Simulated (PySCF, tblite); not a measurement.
# C6H10O3S: geometry, infrared bands and NMR shifts

What infrared bands and NMR shifts should C6H10O3S (`C[C+]1CC[C@@H](S(=O)(=O)[O-])C1`) show?

The runs use tblite 0.8.0 and PySCF 2.14.0, with density-fitted response routines of our own; the level of theory stands in each step. All values are computed, except where a source is named. Atoms count from 0, in the outputs and in this text.

**1. The starting structure**

20 atoms, charge 0, multiplicity 1; geometry from: force field or distance geometry start.

Bonds of the start (Å): C0–C1 1.46, C1–C2 1.52, C2–C3 1.53, C3–C4 1.53, C4–S5 1.77, S5–O6 1.50, S5–O7 1.50, S5–O8 1.70, C4–C9 1.49, C9–C1 1.51, C0–H10 1.11, C0–H11 1.11, C0–H12 1.13, C2–H13 1.09, C2–H14 1.11, C3–H15 1.10, C3–H16 1.09, C4–H17 1.11, C9–H18 1.12, C9–H19 1.10.

**2. Geometry optimisation with GFN2-xTB**

What the job is given:

```
{"job": {"kind": "relax", "xc": "GFN2-xTB", "basis": "xTB"}, "charge": 0, "multiplicity": 1}
C     -2.429800     1.014000    -0.153800
C     -1.243300     0.244700     0.216200
C     -1.019100    -1.258200     0.185400
C      0.317300    -1.249900    -0.564900
C      1.073300    -0.290100     0.362200
S      2.526100     0.346700    -0.418900
O      2.203900     1.212200    -1.605400
O      3.479000    -0.732800    -0.849600
O      3.362700     1.268000     0.742400
C      0.077000     0.750000     0.757800
H     -2.702700     1.775200     0.611300
H     -2.202800     1.495800    -1.122900
H     -3.304000     0.314700    -0.308700
H     -1.795000    -1.749900    -0.410300
H     -0.900200    -1.650300     1.216400
H      0.769800    -2.255300    -0.542600
H      0.191100    -0.846600    -1.567600
H      1.394400    -0.916500     1.214400
H     -0.071700     0.776300     1.868500
H      0.268700     1.762500     0.367200
```

Started as:

```sh
OMP_NUM_THREADS=1 python probes_run.py task.json out
```

The driver reads the jobs from task.json and runs them one after another.

Standard output:

```text
step      E/eV     max force
  0    -904.51293    7.083
  1    -905.65061    3.663
  2    -905.90321    6.136
  3    -906.10856    1.592
  4    -906.18108    0.602
  5    -906.24368    1.092
  6    -906.27377    1.032
  7    -906.33150    0.550
  8    -906.35985    0.548
  9    -906.39038    0.494
 10    -906.40757    0.433
 11    -906.42195    0.292
 12    -906.43445    0.370
 13    -906.45085    0.446
 14    -906.46601    0.358
 15    -906.48052    0.395
 16    -906.49445    0.427
 17    -906.50948    0.334
 18    -906.52760    0.399
 19    -906.54924    0.412
 20    -906.57350    0.567
 21    -906.59963    0.505
 22    -906.62750    0.396
 23    -906.65846    0.445
 24    -906.69431    0.575
 25    -906.73995    0.782
 26    -906.81682    1.097
 27    -906.96304    2.139
 28    -906.52927    6.817
 29    -906.85331    2.890
 30    -906.63529    2.304
 31    -907.25170    2.166
 32    -907.39284    2.035
 33    -907.54608    1.522
 34    -907.83594    2.792
 35    -907.94468    1.434
 36    -908.01685    1.038
 37    -908.11368    1.146
 38    -908.18548    0.733
 39    -908.24979    0.558
 40    -908.27830    0.583
 41    -908.32650    0.516
 42    -908.35044    0.565
 43    -908.37631    0.516
 44    -908.39359    0.382
 45    -908.40694    0.344
 46    -908.42060    0.448
 47    -908.43752    0.448
 48    -908.45789    0.365
 49    -908.47935    0.403
 50    -908.50362    0.337
 51    -908.52722    0.619
 52    -908.55162    0.490
 53    -908.56892    0.460
 54    -908.58562    0.361
 55    -908.59968    0.399
 56    -908.61050    0.499
 57    -908.61791    0.460
 58    -908.62514    0.215
 59    -908.63153    0.186
 60    -908.63752    0.143
 61    -908.64314    0.142
 62    -908.64707    0.159
 63    -908.65148    0.237
 64    -908.65725    0.242
 65    -908.66426    0.213
 66    -908.67206    0.246
 67    -908.68053    0.290
 68    -908.68433    0.641
 69    -908.69697    0.271
 70    -908.70578    0.245
 71    -908.71536    0.164
 72    -908.72026    0.154
 73    -908.72559    0.193
 74    -908.72943    0.179
 75    -908.73231    0.224
 76    -908.73493    0.132
 77    -908.73718    0.227
 78    -908.73901    0.076
 79    -908.74047    0.126
 80    -908.74203    0.098
 81    -908.74380    0.098
 82    -908.74599    0.103
 83    -908.74782    0.073
 84    -908.74904    0.059
 85    -908.74910    0.220
 86    -908.74989    0.047
 87    -908.75016    0.038
 88    -908.75083    0.042
 89    -908.75108    0.035
 90    -908.75146    0.035
 91    -908.75171    0.042
 92    -908.75190    0.043
 93    -908.75209    0.044
 94    -908.75228    0.042
 95    -908.75251    0.040
 96    -908.75284    0.048
 97    -908.75328    0.048
 98    -908.75379    0.051
 99    -908.75435    0.052
100    -908.75489    0.053
101    -908.75538    0.048
102    -908.75581    0.041
103    -908.75618    0.039
104    -908.75650    0.039
105    -908.75679    0.042
106    -908.75708    0.037
107    -908.75745    0.042
108    -908.75786    0.047
109    -908.75826    0.051
110    -908.75867    0.059
111    -908.75915    0.049
112    -908.75972    0.058
113    -908.76029    0.050
114    -908.76077    0.051
115    -908.76109    0.040
116    -908.76131    0.029
117    -908.76142    0.037
118    -908.76152    0.026
119    -908.76159    0.018
120    -908.76165    0.014
121    -908.76169    0.014
122    -908.76173    0.016
123    -908.76175    0.014
124    -908.76177    0.010
```

Along the way: (not every step is listed)

```csv
step,energy from step 0 (eV),largest force (eV/Å)
0,0.0000,7.0834
1,-1.1377,3.6626
2,-1.3903,6.1362
3,-1.5956,1.5920
4,-1.6681,0.6018
5,-1.7308,1.0915
6,-1.7608,1.0316
7,-1.8186,0.5502
8,-1.8469,0.5479
19,-2.0363,0.4125
30,-2.1224,2.3044
41,-3.8136,0.5165
52,-4.0387,0.4901
63,-4.1386,0.2368
74,-4.2165,0.1794
85,-4.2362,0.2196
96,-4.2399,0.0475
107,-4.2445,0.0418
118,-4.2486,0.0260
119,-4.2487,0.0177
120,-4.2487,0.0137
121,-4.2488,0.0140
122,-4.2488,0.0157
123,-4.2488,0.0142
124,-4.2488,0.0097
```

Close pairs (by a distance rule), those that changed most:

```csv
bond,before (Å),after (Å),change (Å)
C9–H19,1.102,3.111,+2.009
O6–H19,2.818,0.958,-1.859
S5–O8,1.702,1.434,-0.268
C1–C9,1.514,1.329,-0.185
S5–O6,1.504,1.623,+0.119
S5–O7,1.503,1.427,-0.076
C4–S5,1.768,1.827,+0.059
C9–H18,1.121,1.075,-0.046
```

The next job starts from the end point, and lists it.

**3. Vibrational analysis with GFN2-xTB**

What the job is given:

```
{"job": {"kind": "ir", "xc": "GFN2-xTB", "basis": "xTB"}, "charge": 0, "multiplicity": 1}
C     -2.404078     0.920149     0.356353
C     -1.111920     0.184232     0.367726
C     -0.901215    -1.019827    -0.511100
C      0.461798    -1.577649    -0.067777
C      1.091247    -0.457215     0.747478
S      2.227474     0.455433    -0.355013
O      1.238347     0.908238    -1.559280
O      3.193396    -0.441071    -0.902593
O      2.680368     1.663105     0.271194
C     -0.022031     0.462074     1.075879
H     -2.359943     1.791912     1.003309
H     -2.640252     1.240238    -0.657854
H     -3.213118     0.272147     0.692278
H     -0.881336    -0.705795    -1.556741
H     -1.703390    -1.749970    -0.396938
H      0.331770    -2.467077     0.549652
H      1.104491    -1.831008    -0.908884
H      1.720705    -0.769356     1.575879
H      0.109516     1.282883     1.757534
H      1.073022     1.849235    -1.484138
```

Standard output:

```text
mode    cm-1     km/mol
  1      45.0      2.59
  2      81.6      1.25
  3     112.8      2.76
  4     129.7      0.50
  5     181.3      2.83
  6     201.4     79.10
  7     233.5     15.52
  8     295.4      1.28
  9     301.0     14.91
 10     346.4      4.27
 11     401.2     12.17
 12     419.4     70.55
 13     433.4     37.31
 14     508.9    169.69
 15     592.6      9.33
 16     645.7     52.03
 17     732.1    117.09
 18     736.2    250.87
 19     805.6      2.24
 20     840.4      4.33
 21     892.2    100.46
 22     909.4     10.54
 23     970.6      0.81
 24     977.1      0.73
 25     993.1      4.60
 26    1029.2     12.08
 27    1042.9      9.77
 28    1080.6     49.16
 29    1102.0     12.56
 30    1127.8    313.58
 31    1158.8     57.46
 32    1174.8      1.45
 33    1210.7     10.08
 34    1232.2      3.11
 35    1258.9     34.58
 36    1278.4    464.46
 37    1299.3      0.90
 38    1324.7     15.88
 39    1399.1      8.21
 40    1454.1      2.46
 41    1469.8      5.43
 42    1474.3      3.61
 43    1476.3     12.53
 44    1713.8     24.47
 45    2966.9      8.96
 46    2988.2     12.04
 47    2994.2     34.23
 48    3002.6     15.76
 49    3004.0     31.32
 50    3019.0     28.50
 51    3024.2      9.31
 52    3053.0     21.79
 53    3139.7     16.54
 54    3610.5     54.06
```

Which atoms move in the most intense modes:

```csv
cm⁻¹,km/mol,atoms
201,79.1,H19 76 %
419,70.5,"O8 19 %, C1 13 %, O6 12 %"
509,169.7,"S5 24 %, O8 18 %, O7 17 %, C4 13 %"
732,117.1,"C4 21 %, C9 16 %, C3 15 %, O6 14 %"
736,250.9,"S5 31 %, C4 22 %, O6 20 %"
892,100.5,"H19 81 %, O6 14 %"
1128,313.6,"O8 27 %, O7 22 %, S5 18 %"
1278,464.5,"S5 42 %, O7 29 %, O8 22 %"
```

The optimised geometry no longer has the bonds of the starting formula, so what follows describes that rearranged structure.

**4. NMR shieldings: PBE0/pcSseg-1**

Settings changed since step 3:

```diff
@@ -1,2 +1,2 @@
-{"job": {"kind": "ir", "xc": "GFN2-xTB", "basis": "xTB"}, "charge": 0, "multiplicity": 1}
+{"job": {"kind": "nmr", "xc": "PBE0", "basis": "pcSseg-1"}, "charge": 0, "multiplicity": 1}
 C     -2.404078     0.920149     0.356353
```

With the program's defaults for keys left out, this is: GIAO PBE0/pcSseg-1 NMR shielding, non-relativistic, gas phase.

Standard output:

```text
coarse grid: 17600 points
cycle   1  E = -857.3591543079  dE =  2.381e+00  |g| = 1.238e+00  |ddm| = 4.335e+00
cycle   2  E = -856.8629099119  dE =  4.962e-01  |g| = 2.086e+00  |ddm| = 2.577e+00
cycle   3  E = -857.6236546260  dE = -7.607e-01  |g| = 2.581e-01  |ddm| = 1.816e+00
cycle   4  E = -857.6363624773  dE = -1.271e-02  |g| = 8.849e-02  |ddm| = 2.895e-01
cycle   5  E = -857.6377025986  dE = -1.340e-03  |g| = 2.675e-02  |ddm| = 7.601e-02
cycle   6  E = -857.6378507614  dE = -1.482e-04  |g| = 6.463e-03  |ddm| = 2.650e-02
cycle   7  E = -857.6378579832  dE = -7.222e-06  |g| = 2.591e-03  |ddm| = 7.076e-03
final grid: 166344 points
cycle   8  E = -857.7305773025  dE = -4.314e-05  |g| = 1.423e-02  |ddm| = 4.383e-02
cycle   9  E = -857.7305272036  dE =  5.010e-05  |g| = 2.122e-02  |ddm| = 3.268e-02
cycle  10  E = -857.7306193811  dE = -9.218e-05  |g| = 2.796e-03  |ddm| = 2.024e-02
cycle  11  E = -857.7306208271  dE = -1.446e-06  |g| = 4.758e-04  |ddm| = 2.439e-03
cycle  12  E = -857.7306208631  dE = -3.599e-08  |g| = 2.041e-04  |ddm| = 5.462e-04
cycle  13  E = -857.7306208706  dE = -7.504e-09  |g| = 5.680e-05  |ddm| = 1.802e-04
cycle  14  E = -857.7306208711  dE = -4.884e-10  |g| = 2.376e-05  |ddm| = 6.097e-05
converged SCF energy = -857.7306208711

GIAO shielding tensors (ppm)
atom      isotropic    diamagn.    paramagn.     s11        s22        s33       span
  0 C      167.239     244.812     -77.573    150.433    163.138    188.148     37.715
  1 C       24.063     264.105    -240.042    -87.482     22.353    137.319    224.800
  2 C      146.614     248.268    -101.654    121.864    145.532    172.445     50.581
  3 C      158.254     249.672     -91.418    132.069    167.619    175.073     43.004
  4 C      108.228     259.076    -150.847     84.704    104.209    135.773     51.069
  5 S      162.211    1049.969    -887.758     35.344    147.836    303.454    268.110
  6 O      144.368     396.990    -252.621     57.433     84.655    291.017    233.584
  7 O      110.881     398.182    -287.300     69.398    115.049    148.198     78.800
  8 O      110.505     400.938    -290.433     60.897    115.638    154.982     94.085
  9 C       61.248     255.395    -194.148    -35.060     87.075    131.728    166.788
 10 H       29.473      29.417       0.056     24.817     28.426     35.174     10.357
 11 H       29.982      28.926       1.056     25.966     28.312     35.668      9.702
 12 H       29.732      27.761       1.971     25.423     27.593     36.181     10.758
 13 H       28.884      31.374      -2.490     25.407     28.142     33.103      7.697
 14 H       29.432      31.177      -1.745     24.490     28.329     35.477     10.987
 15 H       29.389      31.078      -1.688     23.714     27.639     36.815     13.101
 16 H       29.014      31.821      -2.807     24.540     28.670     33.832      9.293
 17 H       27.664      32.765      -5.101     25.217     26.447     31.327      6.111
 18 H       26.044      35.727      -9.683     23.137     26.834     28.160      5.023
 19 H       27.588      33.185      -5.597     21.840     24.227     36.697     14.857
```

It took 75 s on 1 thread of Arm Neoverse N1, shared host; peak memory 1.1 GiB.

Shifts follow as δ = σ(reference) − σ, with reference shieldings (ppm) from runs at the same level and on the same kind of geometry: ¹H TMS 31.72, ¹³C TMS 186.9, ¹⁷O H2O 336.1, ³³S CS2 504. The references are single molecules in the gas phase, so shifts against H2O, NH3 or PH3 are not on the usual liquid scales. Each atom is listed at this fixed geometry, with no averaging over motion; a spectrum would average atoms that exchange fast.

```csv
atoms,σ (ppm),δ (ppm)
C1,24.1,162.9
C9,61.2,125.7
C4,108.2,78.7
C2,146.6,40.3
C3,158.3,28.7
C0,167.2,19.7
H18,26.04,5.67
H19,27.59,4.13
H17,27.66,4.05
H13,28.88,2.83
H16,29.01,2.70
H15,29.39,2.33
H14,29.43,2.28
H10,29.47,2.24
H12,29.73,1.98
H11,29.98,1.74
S5,162,342
O8,110.5,225.6
O7,110.9,225.2
O6,144.4,191.7
```

Charges from the same density, by scheme (e):

```csv
atoms,Mulliken,IAO,Hirshfeld,ESP fit
C0,-0.12,-0.43,-0.11,-0.71
C1,-0.34,0.05,0.02,0.28
C2,-0.12,-0.27,-0.07,0.08
C3,-0.16,-0.27,-0.07,-0.43
C4,-0.41,-0.29,-0.03,-0.06
S5,1.22,2.13,0.55,1.00
O6,-0.46,-0.74,-0.20,-0.52
O7,-0.51,-0.86,-0.30,-0.48
O8,-0.54,-0.88,-0.32,-0.52
C9,-0.05,-0.21,-0.08,-0.36
```

Mayer bond orders: C0–C1 1.09, C1–C2 1.03, C2–C3 1.02, C3–C4 0.99, C4–S5 0.83, S5–O6 0.92, S5–O7 1.79, S5–O8 1.75, C4–C9 1.01, C9–C1 1.77.

Ring of atoms C1, C2, C3, C4, C9: NICS(0) -2.4, NICS(1) -3.5, NICS(1)zz -5.7 ppm.

**5. Results**

| quantity | value |
| --- | --- |
| strongest single infrared mode (GFN2-xTB) | 1278 cm⁻¹, 464 km/mol |
| zero-point energy (GFN2-xTB) | 97.1 kcal/mol |
| ¹³C shifts against TMS (PBE0/pcSseg-1) | 162.9, 125.7, 78.7, 40.3, 28.7, 19.7 ppm |
| ¹H shifts against TMS (PBE0/pcSseg-1) | 5.67, 4.13, 4.05, 2.83, 2.70, 2.33, 2.28, 2.24, 1.98, 1.74 ppm |
| ³³S shifts against CS2 (PBE0/pcSseg-1) | 342 ppm |
| ¹⁷O shifts against H2O (PBE0/pcSseg-1) | 225.6, 225.2, 191.7 ppm |

**Reading.** The optimisation took 124 steps and gained 4.249 eV; among the bonded pairs, C9–H19 changed most, from 1.102 to 3.111 Å. No mode is imaginary among the 54: a minimum at this level. The strongest single mode, at 1278 cm⁻¹, is spread over several atoms, S5, O7, O8 among them. GFN2-xTB is a fitted tight-binding method: band positions and strengths are rough. Its intensities can rank the bands wrongly. The structure rearranged or came apart on optimisation; the results belong to the end geometry, not to the formula as drawn. Shifts at one fixed geometry are not the observed spectrum, which averages over the motion. At PBE0/pcSseg-1: The widest tensor belongs to S5: span 268 ppm, with a paramagnetic part of -888 ppm.
